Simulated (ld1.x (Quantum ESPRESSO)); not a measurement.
# Pr, TM: a sweep of the radius of the p waves

One potential is built and tested. Then the radius of the p waves is changed, to learn what it costs or gains.

Program: ld1.x (Quantum ESPRESSO) 7.5. Reference atom: LDA (PZ), scalar-relativistic, spherical and spin-unpolarised. All values are calculated.

2 further runs of the same task are left out: 2 that didn't finish.

## 1. Settings

The settings as typed:

```json
{
 "element": "praseodymium (Pr, Z = 59)",
 "type": "norm-conserving Troullier–Martins (Kleinman–Bylander form)",
 "frozen core": "[Kr] 4d10",
 "valence charge": "13",
 "reference configuration": "4f3 5s2 5p6 5d0.5 6s1.5 6p0",
 "partial waves": "5s (bound): rc 1.50 bohr; 5d (bound): rc 2.55 bohr; 4f (bound): rc 1.35 bohr; 5p (bound): rc 1.85 bohr",
 "occupied shells without a wave": "6s",
 "local potential": "the p channel",
 "core correction": "a·sin(br)/r model core inside 0.95 bohr"
}
```

The nodes and maxima of the atom's own shells, from an earlier all-electron run, set the scale for the radii.

All-electron outer shells of the reference configuration (LDA (PZ), scalar-relativistic, ld1.x):

| shell | level (eV) | outermost node (bohr) | outermost maximum (bohr) |
| --- | --- | --- | --- |
| 4p | -214.16 | 0.32 | 0.60 |
| 4d | -109.81 | 0.30 | 0.64 |
| 5s | -38.48 | 0.74 | 1.35 |
| 5p | -20.92 | 0.79 | 1.53 |
| 6s | -3.37 | 1.82 | 3.85 |
| 5d | -1.79 | 0.91 | 2.33 |
| 6p | -1.18 | 2.19 | 5.26 |
| 4f | -0.83 | – | 0.69 |

## 2. The first potential

Pr.in reads:

```
 &input
   title='Pr', zed=59., rel=1, dft='PZ', iswitch=3,
   config='[Xe] 4f3 5d0.5 6s1.5 6p0',
   nld=4, rlderiv=2.75, eminld=-5.0, emaxld=5.0, deld=0.02
 /
 &inputp
   pseudotype=2, tm=.true., lloc=1,
   nlcc=.true., rcore=0.95,
   file_pseudopw='Pr.UPF', file_wfcaegen='ae.wfc', file_wfcncgen='nc.wfc', file_beta='beta', file_chi='chi'
 /
4
5S  1  0   2.00   0.00  1.50  1.50  0.0
5D  3  2   0.50   0.00  2.55  2.55  0.0
4F  4  3   3.00   0.00  1.35  1.35  0.0
5P  2  1   6.00   0.00  1.85  1.85  0.0
 &test
   configts(1)='4f3 5s2 5p6 5d0.5 6s1.5 6p0'
 /
```

Launch:

```bash
$ ld1.x < Pr.in > Pr.out
```

The output, Pr.out (without the banner and most projector matrices):

```text
     Program LD1 v.7.5
     --------------------------- All-electron run ----------------------------

     Pr
     scalar relativistic calculation

     atomic number is 59.00
     dft =PZ   lsd =0 sic =0 latt =0  beta=0.20 tr2=1.0E-14
     Exchange-correlation= PZ
                           (   1   1   0   0   0   0   0)
     mesh =1255 r(mesh) =  99.23220 a.u. xmin = -7.00 dx = 0.01250
     1 Ry =  13.60569312 eV, c = 137.03599908

     n l     nl                  e(Ry)          e(Ha)          e(eV)
     1 0     1S 1( 2.00)     -3070.3800     -1535.1900    -41774.6475
     2 0     2S 1( 2.00)      -493.9883      -246.9942     -6721.0533
     2 1     2P 1( 6.00)      -442.2139      -221.1069     -6016.6264
     3 0     3S 1( 2.00)      -106.5033       -53.2516     -1449.0507
     3 1     3P 1( 6.00)       -90.1040       -45.0520     -1225.9280
     4 0     4S 1( 2.00)       -21.1026       -10.5513      -287.1160
     4 1     4P 1( 6.00)       -15.7404        -7.8702      -214.1591
     3 2     3D 1(10.00)       -67.0234       -33.5117      -911.9005
     5 0     5S 1( 2.00)        -2.8281        -1.4140       -38.4779
     5 1     5P 1( 6.00)        -1.5375        -0.7688       -20.9190
     4 2     4D 1(10.00)        -8.0708        -4.0354      -109.8083
     4 3     4F 1( 3.00)        -0.0613        -0.0307        -0.8343
     5 2     5D 1( 0.50)        -0.1313        -0.0656        -1.7863
     6 0     6S 1( 1.50)        -0.2480        -0.1240        -3.3738
     6 1     6P 1( 0.00)        -0.0866        -0.0433        -1.1784

     final scf error:  3.2E-15 reached in  35 iterations

     Etot =  -18461.156196 Ry,   -9230.578098 Ha, -251176.825894 eV

     Ekin =   19603.378118 Ry,    9801.689059 Ha,  266717.546842 eV
     Encl =  -44805.479326 Ry,  -22402.739663 Ha, -609609.601943 eV
     Eh   =    7158.994985 Ry,    3579.497493 Ha,   97403.088836 eV
     Exc  =    -418.049972 Ry,    -209.024986 Ha,   -5687.859629 eV

     normalization and overlap integrals

     s(1S/1S) =  1.000000  <r> =   0.0241  <r2> =    0.0008  r(max) =   0.0153
     s(2S/2S) =  1.000000  <r> =   0.1031  <r2> =    0.0126  r(max) =   0.0872
     s(2P/2P) =  1.000000  <r> =   0.0906  <r2> =    0.0100  r(max) =   0.0705
     s(3S/3S) =  1.000000  <r> =   0.2727  <r2> =    0.0850  r(max) =   0.2491
     s(3P/3P) =  1.000000  <r> =   0.2707  <r2> =    0.0849  r(max) =   0.2429
     s(4S/4S) =  1.000000  <r> =   0.6228  <r2> =    0.4378  r(max) =   0.5755
     s(4P/4P) =  1.000000  <r> =   0.6598  <r2> =    0.4952  r(max) =   0.6050
     s(3D/3D) =  1.000000  <r> =   0.2476  <r2> =    0.0722  r(max) =   0.2014
     s(5S/5S) =  1.000000  <r> =   1.5070  <r2> =    2.5577  r(max) =   1.3464
     s(5P/5P) =  1.000000  <r> =   1.7738  <r2> =    3.5830  r(max) =   1.5257
     s(4D/4D) =  1.000000  <r> =   0.7276  <r2> =    0.6147  r(max) =   0.6360
     s(4F/4F) =  1.000005  <r> =   1.2276  <r2> =    2.2794  r(max) =   0.6942
     s(5D/5D) =  1.000000  <r> =   3.4472  <r2> =   14.8210  r(max) =   2.3337
     s(6S/6S) =  1.000000  <r> =   4.5214  <r2> =   23.2314  r(max) =   3.8476
     s(6P/6P) =  1.000000  <r> =   6.2831  <r2> =   45.2674  r(max) =   5.2591

     ------------------------ End of All-electron run ------------------------

     --------------------- Generating NC pseudopotential ---------------------

      Generating local pot.: lloc=1, matching radius rcloc =   1.8500

      Computing core charge for nlcc:

       r > 0.96 : true rho core
       r < 0.96 : rho core = a sin(br)/r    a=  28.00  b=   2.76

      Integrated core pseudo-charge :  14.38

      Wfc   5S  rcut= 1.488  Using Troullier-Martins method

      Wfc   5D  rcut= 2.579  Using Troullier-Martins method

      Wfc   4F  rcut= 1.346  Using Troullier-Martins method

     ------------------- End of pseudopotential generation -------------------

     [... the all-electron block is printed once more ...]


     Computing logarithmic derivative in   2.76277

       Warning: n=3, l=1 expected 1 nodes, found 0
       Setting wfc to zero for this iteration
       (This warning will only be printed once per wavefunction)

     Computing logarithmic derivative in   2.76277
     Computing the partial wave expansion
     R is outside the sphere for l=    0 j= 0.00
       no projector for channel:   1
     R is outside the sphere for l=    2 j= 0.00
     R is outside the sphere for l=    3 j= 0.00

     ---------------------- Testing the pseudopotential ----------------------

     Pr
     scalar relativistic calculation

     atomic number is 59.00   valence charge is 13.00
     dft =PZ   lsd =0 sic =0 latt =0  beta=0.20 tr2=1.0E-14
     mesh =1255 r(mesh) =  99.23220 xmin = -7.00 dx = 0.01250

     n l     nl             e AE (Ry)        e PS (Ry)    De AE-PS (Ry)
     4 3     4F   1( 3.00)       -0.06132       -0.06130       -0.00002
     1 0     5S   1( 2.00)       -2.82807       -2.82810        0.00003
     2 1     5P   1( 6.00)       -1.53752       -1.53753        0.00001
     3 2     5D   1( 0.50)       -0.13129       -0.13129       -0.00000
     2 0     6S   1( 1.50)       -0.24797       -0.26219        0.01422  !
     3 1     6P   1( 0.00)       -0.08661       -0.08661        0.00000

     eps = 6.5E-15  iter = 19

     Etot =  -18461.156196 Ry,   -9230.578098 Ha, -251176.825894 eV
     Etotps =  -122.845134 Ry,     -61.422567 Ha,   -1671.393191 eV

     Ekin =      73.684102 Ry,      36.842051 Ha,    1002.523283 eV
     Encl =    -183.782495 Ry,     -91.891247 Ha,   -2500.488227 eV
     Ehrt =      82.127418 Ry,      41.063709 Ha,    1117.400446 eV
     Ecxc =     -44.069472 Ry,     -22.034736 Ha,    -599.595710 eV
     (Ecc =     -27.464860 Ry,     -13.732430 Ha,    -373.678458 eV)
     Epseu=     -50.804687 Ry,     -25.402344 Ha,    -691.232983 eV

     ---------------------- End of pseudopotential test ----------------------
```

Wall time 3.4 s (1 thread, shared host). This counts the later configuration tests of the new file too.

Partial waves on a coarse radial grid (AE all-electron, PS pseudo):

| r (bohr) | 5s AE | 5s PS | 4f AE | 4f PS |
| --- | --- | --- | --- | --- |
| 0.128 | 0.0758 | 0.0321 | 0.0844 | 0.0091 |
| 0.255 | 0.2406 | 0.0701 | 0.3794 | 0.1162 |
| 0.382 | -0.3216 | 0.1215 | 0.6689 | 0.4065 |
| 0.510 | -0.5168 | 0.1955 | 0.8451 | 0.7706 |
| 0.638 | -0.2934 | 0.3002 | 0.9126 | 0.9969 |
| 0.765 | 0.0874 | 0.4379 | 0.9102 | 1.0230 |
| 0.893 | 0.4513 | 0.6017 | 0.8700 | 0.9369 |
| 1.020 | 0.7189 | 0.7631 | 0.8125 | 0.8344 |
| 1.148 | 0.8827 | 0.8897 | 0.7484 | 0.7512 |
| 1.275 | 0.9551 | 0.9555 | 0.6846 | 0.6846 |
| 1.402 | 0.9607 | 0.9607 | 0.6237 | 0.6237 |
| 1.530 | 0.9205 | 0.9205 | 0.5667 | 0.5667 |
| 1.658 | 0.8524 | 0.8524 | 0.5147 | 0.5147 |
| 1.785 | 0.7707 | 0.7707 | 0.4680 | 0.4680 |
| 1.912 | 0.6840 | 0.6840 | 0.4261 | 0.4261 |
| 2.040 | 0.5978 | 0.5978 | 0.3882 | 0.3882 |
| 2.168 | 0.5165 | 0.5165 | 0.3543 | 0.3543 |
| 2.295 | 0.4427 | 0.4427 | 0.3243 | 0.3243 |
| 2.422 | 0.3767 | 0.3767 | 0.2974 | 0.2974 |
| 2.550 | 0.3181 | 0.3181 | 0.2732 | 0.2732 |
| 2.678 | 0.2673 | 0.2673 | 0.2515 | 0.2515 |
| 2.805 | 0.2240 | 0.2240 | 0.2322 | 0.2322 |
| 2.932 | 0.1870 | 0.1870 | 0.2149 | 0.2149 |
| 3.060 | 0.1555 | 0.1555 | 0.1992 | 0.1992 |
| 3.188 | 0.1289 | 0.1289 | 0.1850 | 0.1850 |
| 3.315 | 0.1068 | 0.1068 | 0.1723 | 0.1723 |

## 3. Configuration tests

Pr.test.in reads:

```
 &input
   title='Pr', zed=59., rel=1, dft='PZ', iswitch=2,
   config='[Xe] 4f3 5d0.5 6s1.5 6p0'
 /
 &test
   file_pseudo='Pr.UPF', nconf=10,
   configts(1)='4f3 5s2 5p6 5d0.5 6s1.5 6p0',
   configts(2)='4f3 5s2 5p6 5d0 6s2 6p0',
   configts(3)='4f3 5s2 5p6 5d0 6s1 6p0',
   configts(4)='4f3 5s2 5p6 5d0 6s0 6p0',
   configts(5)='4f2 5s2 5p6 5d0 6s0 6p0',
   configts(6)='4f3 5s2 5p6 5d0 6s1 6p1',
   configts(7)='4f2 5s2 5p6 5d0 6s2 6p0',
   configts(8)='4f3 5s2 5p6 5d0 6s0 6p2',
   configts(9)='4f3 5s2 5p6 5d0.5 6s1.5 6p0', lsdts(9)=1,
   configts(10)='4f3 5s2 5p6 5d0 6s2 6p0', lsdts(10)=1
 /
```

Launch:

```bash
$ ld1.x < Pr.test.in > Pr.test.out
```

Pr.test.out, the pseudopotential blocks, each with the warnings that came before it:

```text
     Warning: n=3, l=1 expected 1 nodes, found 0
     ---------------------- Testing the pseudopotential ----------------------

     Pr
     scalar relativistic calculation

     atomic number is 59.00   valence charge is 13.00
     dft =PZ   lsd =0 sic =0 latt =0  beta=0.20 tr2=1.0E-14
     mesh =1255 r(mesh) =  99.23220 xmin = -7.00 dx = 0.01250

     n l     nl             e AE (Ry)        e PS (Ry)    De AE-PS (Ry)
     4 3     4F   1( 3.00)       -0.06132       -0.06130       -0.00002
     1 0     5S   1( 2.00)       -2.82807       -2.82810        0.00003
     2 1     5P   1( 6.00)       -1.53752       -1.53753        0.00001
     3 2     5D   1( 0.50)       -0.13129       -0.13129       -0.00000
     2 0     6S   1( 1.50)       -0.24797       -0.26219        0.01422  !
     3 1     6P   1( 0.00)       -0.08661       -0.08661        0.00000

     eps = 2.4E-15  iter = 18

     Etot =  -18461.156196 Ry,   -9230.578098 Ha, -251176.825899 eV
     Etotps =  -122.845134 Ry,     -61.422567 Ha,   -1671.393196 eV

     Ekin =      73.684102 Ry,      36.842051 Ha,    1002.523280 eV
     Encl =    -183.782495 Ry,     -91.891248 Ha,   -2500.488228 eV
     Ehrt =      82.127418 Ry,      41.063709 Ha,    1117.400448 eV
     Ecxc =     -44.069472 Ry,     -22.034736 Ha,    -599.595711 eV
     (Ecc =     -27.464860 Ry,     -13.732430 Ha,    -373.678458 eV)
     Epseu=     -50.804687 Ry,     -25.402344 Ha,    -691.232985 eV

     ---------------------- End of pseudopotential test ----------------------

     ---------------------- Testing the pseudopotential ----------------------

     Pr
     [...]
     n l     nl             e AE (Ry)        e PS (Ry)    De AE-PS (Ry)
     4 3     4F   1( 3.00)       -0.10515       -0.09448       -0.01067  !
     1 0     5S   1( 2.00)       -2.87597       -2.86905       -0.00692  !
     2 1     5P   1( 6.00)       -1.58282       -1.57678       -0.00604  !
     3 2     5D   1( 0.00)       -0.15859       -0.15442       -0.00417
     2 0     6S   1( 2.00)       -0.26422       -0.27553        0.01131  !
     3 1     6P   1( 0.00)       -0.09484       -0.09484        0.00000

     eps = 1.7E-15  iter = 13

     Etot =  -18461.211843 Ry,   -9230.605921 Ha, -251177.583010 eV
     Etotps =  -122.908231 Ry,     -61.454116 Ha,   -1672.251675 eV
     dEtot_ae =      -0.055647 Ry
     dEtot_ps =      -0.063097 Ry,   Delta E=       0.007450 Ry

     [...]
     ---------------------- End of pseudopotential test ----------------------

     ---------------------- Testing the pseudopotential ----------------------

     Pr
     [...]
     n l     nl             e AE (Ry)        e PS (Ry)    De AE-PS (Ry)
     4 3     4F   1( 3.00)       -0.53609       -0.54675        0.01066  !
     1 0     5S   1( 2.00)       -3.31256       -3.32483        0.01227  !
     2 1     5P   1( 6.00)       -2.01791       -2.03017        0.01225  !
     3 2     5D   1( 0.00)       -0.55530       -0.56982        0.01452  !
     2 0     6S   1( 1.00)       -0.61256       -0.65180        0.03924  !
     3 1     6P   1( 0.00)       -0.39242       -0.39242        0.00000

     eps = 7.5E-15  iter = 11

     Etot =  -18460.777139 Ry,   -9230.388570 Ha, -251171.668567 eV
     Etotps =  -122.449215 Ry,     -61.224608 Ha,   -1666.006443 eV
     dEtot_ae =       0.379057 Ry
     dEtot_ps =       0.395919 Ry,   Delta E=      -0.016862 Ry

     [...]
     ---------------------- End of pseudopotential test ----------------------

     ---------------------- Testing the pseudopotential ----------------------

     Pr
     [...]
     n l     nl             e AE (Ry)        e PS (Ry)    De AE-PS (Ry)
     4 3     4F   1( 3.00)       -1.03775       -1.08091        0.04316  !
     1 0     5S   1( 2.00)       -3.82060       -3.85820        0.03760  !
     2 1     5P   1( 6.00)       -2.52130       -2.55724        0.03595  !
     3 2     5D   1( 0.00)       -1.00271       -1.04864        0.04593  !
     2 0     6S   1( 0.00)       -0.97070       -1.07486        0.10416  !
     3 1     6P   1( 0.00)       -0.69098       -0.69098        0.00000

     eps = 1.7E-15  iter =  9

     Etot =  -18459.981330 Ry,   -9229.990665 Ha, -251160.841038 eV
     Etotps =  -121.589117 Ry,     -60.794559 Ha,   -1654.304219 eV
     dEtot_ae =       1.174866 Ry
     dEtot_ps =       1.256017 Ry,   Delta E=      -0.081151 Ry

     [...]
     ---------------------- End of pseudopotential test ----------------------

     ---------------------- Testing the pseudopotential ----------------------

     Pr
     [...]
     n l     nl             e AE (Ry)        e PS (Ry)    De AE-PS (Ry)
     4 3     4F   1( 2.00)       -2.21399       -2.27916        0.06517  !
     1 0     5S   1( 2.00)       -4.83743       -4.87498        0.03755  !
     2 1     5P   1( 6.00)       -3.46865       -3.50185        0.03320  !
     3 2     5D   1( 0.00)       -1.76873       -1.80695        0.03822  !
     2 0     6S   1( 0.00)       -1.54521       -1.71431        0.16910  !
     3 1     6P   1( 0.00)       -1.18767       -0.69970       -0.48797  !

     eps = 4.6E-16  iter =  9

     Etot =  -18458.372598 Ry,   -9229.186299 Ha, -251138.953124 eV
     Etotps =  -119.929406 Ry,     -59.964703 Ha,   -1631.722692 eV
     dEtot_ae =       2.783598 Ry
     dEtot_ps =       2.915728 Ry,   Delta E=      -0.132131 Ry

     [...]
     ---------------------- End of pseudopotential test ----------------------

     BEWARE! Errors in PS-KS equations
     ---------------------- Testing the pseudopotential ----------------------

     Pr
     [...]
     n l     nl             e AE (Ry)        e PS (Ry)    De AE-PS (Ry)
     4 3     4F   1( 3.00)       -0.18963       -0.91248        0.72285  !
     1 0     5S   1( 2.00)       -2.96387       -3.69151        0.72764  !
     2 1     5P   1( 6.00)       -1.66962       -2.39171        0.72210  !
     3 2     5D   1( 0.00)       -0.22580       -0.29354        0.06774  !
     2 0     6S   1( 1.00)       -0.31361       -0.09204       -0.22156  !
     3 1     6P   1( 1.00)       -0.13454       -0.13454        0.00000

     eps = 8.4E-15  iter = 45

     Etot =  -18461.038000 Ry,   -9230.519000 Ha, -251175.217765 eV
     Etotps =  -121.855238 Ry,     -60.927619 Ha,   -1657.924970 eV
     dEtot_ae =       0.118196 Ry
     dEtot_ps =       0.989896 Ry,   Delta E=      -0.871701 Ry

     [...]
     ---------------------- End of pseudopotential test ----------------------

     ---------------------- Testing the pseudopotential ----------------------

     Pr
     [...]
     n l     nl             e AE (Ry)        e PS (Ry)    De AE-PS (Ry)
     4 3     4F   1( 2.00)       -1.08398       -1.03577       -0.04820  !
     1 0     5S   1( 2.00)       -3.71591       -3.67279       -0.04312  !
     2 1     5P   1( 6.00)       -2.36177       -2.32267       -0.03910  !
     3 2     5D   1( 0.00)       -0.75207       -0.72647       -0.02561  !
     2 0     6S   1( 2.00)       -0.71680       -0.75161        0.03480  !
     3 1     6P   1( 0.00)       -0.46199       -0.46199        0.00000

     eps = 5.9E-15  iter = 13

     Etot =  -18460.642023 Ry,   -9230.321012 Ha, -251169.830221 eV
     Etotps =  -122.365177 Ry,     -61.182589 Ha,   -1664.863048 eV
     dEtot_ae =       0.514173 Ry
     dEtot_ps =       0.479957 Ry,   Delta E=       0.034216 Ry

     [...]
     ---------------------- End of pseudopotential test ----------------------

     BEWARE! Errors in PS-KS equations
     Warning: n=3, l=2 expected 0 nodes, found 1
     Warning: n=4, l=3 expected 0 nodes, found 1
     ---------------------- Testing the pseudopotential ----------------------

     Pr
     [...]
     n l     nl             e AE (Ry)        e PS (Ry)    De AE-PS (Ry)
     4 3     4F   1( 3.00)       -0.26773       -1.08091        0.81318  !
     1 0     5S   1( 2.00)       -3.04502       -3.85820        0.81318  !
     2 1     5P   1( 6.00)       -1.74922       -2.55724        0.80803  !
     3 2     5D   1( 0.00)       -0.28620       -0.37207        0.08586  !
     2 0     6S   1( 0.00)       -0.35533       -0.26840       -0.08693  !
     3 1     6P   1( 2.00)       -0.16599       -0.04980       -0.11619  !

     eps = 8.4E-15  iter = 36

     Etot =  -18460.853756 Ry,   -9230.426878 Ha, -251172.710991 eV
     Etotps =  -121.688709 Ry,     -60.844354 Ha,   -1655.659229 eV
     dEtot_ae =       0.302440 Ry
     dEtot_ps =       1.156425 Ry,   Delta E=      -0.853985 Ry

     [...]
     ---------------------- End of pseudopotential test ----------------------

     ---------------------- Testing the pseudopotential ----------------------

     Pr
     [...]
     n l     nl             e AE (Ry)        e PS (Ry)    De AE-PS (Ry)
     4 3     4F   1( 3.00)       -0.09929       -0.10728        0.00799  !
     1 0     5S   1( 1.00)       -2.85987       -2.85908       -0.00078
     2 1     5P   1( 3.00)       -1.56403       -1.56290       -0.00112
     3 2     5D   1( 0.50)       -0.14759       -0.14510       -0.00249
     2 0     6S   1( 1.00)       -0.26125       -0.27377        0.01251  !
     3 1     6P   1( 0.00)       -0.09423       -0.09423        0.00000
     4 3     4F   2( 0.00)        0.00122        0.00037        0.00085
     1 0     5S   2( 1.00)       -2.75883       -2.75067       -0.00816  !
     2 1     5P   2( 3.00)       -1.47924       -1.47410       -0.00515  !
     3 2     5D   2( 0.00)       -0.09897       -0.10143        0.00246
     2 0     6S   2( 0.50)       -0.22372       -0.23929        0.01558  !
     3 1     6P   2( 0.00)       -0.07275       -0.07275        0.00000

     eps = 9.4E-15  iter = 12

     Etot =  -18461.260909 Ry,   -9230.630455 Ha, -251178.250595 eV
     Etotps =  -122.975945 Ry,     -61.487973 Ha,   -1673.172975 eV
     dEtot_ae =      -0.104713 Ry
     dEtot_ps =      -0.130811 Ry,   Delta E=       0.026098 Ry

     [...]
     ---------------------- End of pseudopotential test ----------------------

     ---------------------- Testing the pseudopotential ----------------------

     Pr
     [...]
     n l     nl             e AE (Ry)        e PS (Ry)    De AE-PS (Ry)
     4 3     4F   1( 3.00)       -0.14516       -0.14378       -0.00138
     1 0     5S   1( 1.00)       -2.90922       -2.90252       -0.00669  !
     2 1     5P   1( 3.00)       -1.60903       -1.60300       -0.00603  !
     3 2     5D   1( 0.00)       -0.16821       -0.16359       -0.00463
     2 0     6S   1( 1.00)       -0.26830       -0.28059        0.01229  !
     3 1     6P   1( 0.00)       -0.09666       -0.09666        0.00000
     4 3     4F   2( 0.00)       -0.02547       -0.00764       -0.01783  !
     1 0     5S   2( 1.00)       -2.81623       -2.80273       -0.01350  !
     2 1     5P   2( 3.00)       -1.53622       -1.52604       -0.01018  !
     3 2     5D   2( 0.00)       -0.14243       -0.13848       -0.00395
     2 0     6S   2( 1.00)       -0.25729       -0.26621        0.00892  !
     3 1     6P   2( 0.00)       -0.09199       -0.09199        0.00000

     eps = 1.9E-16  iter = 13

     Etot =  -18461.302443 Ry,   -9230.651221 Ha, -251178.815684 eV
     Etotps =  -123.025238 Ry,     -61.512619 Ha,   -1673.843632 eV
     dEtot_ae =      -0.146246 Ry
     dEtot_ps =      -0.180104 Ry,   Delta E=       0.033857 Ry

     [...]
     ---------------------- End of pseudopotential test ----------------------
```

2 tests gave no usable energy difference (4f3 5s2 5p6 5d0 6s1 6p1; 4f3 5s2 5p6 5d0 6s0 6p2).

Excitation and ionisation energies from 4f3 5s2 5p6 5d0.5 6s1.5 6p0, with the error of the potential. Spin-polarised rows fill open shells by Hund's rule and count from the unpolarised reference.

```csv
valence configuration,charge,ΔE all-electron (eV),error AE − PS (meV)
4f3 5s2 5p6 5d0 6s2 6p0,0,-0.757,+101
4f3 5s2 5p6 5d0 6s1 6p0,+1,5.157,-229
4f3 5s2 5p6 5d0 6s0 6p0,+2,15.985,-1104
4f2 5s2 5p6 5d0 6s0 6p0,+3,37.873,-1798
4f2 5s2 5p6 5d0 6s2 6p0,+1,6.996,+466
4f3 5s2 5p6 5d0.5 6s1.5 6p0 (spin-polarised),0,-1.425,+355
4f3 5s2 5p6 5d0 6s2 6p0 (spin-polarised),0,-1.990,+461
```

(Continued in part 2 of 2.)
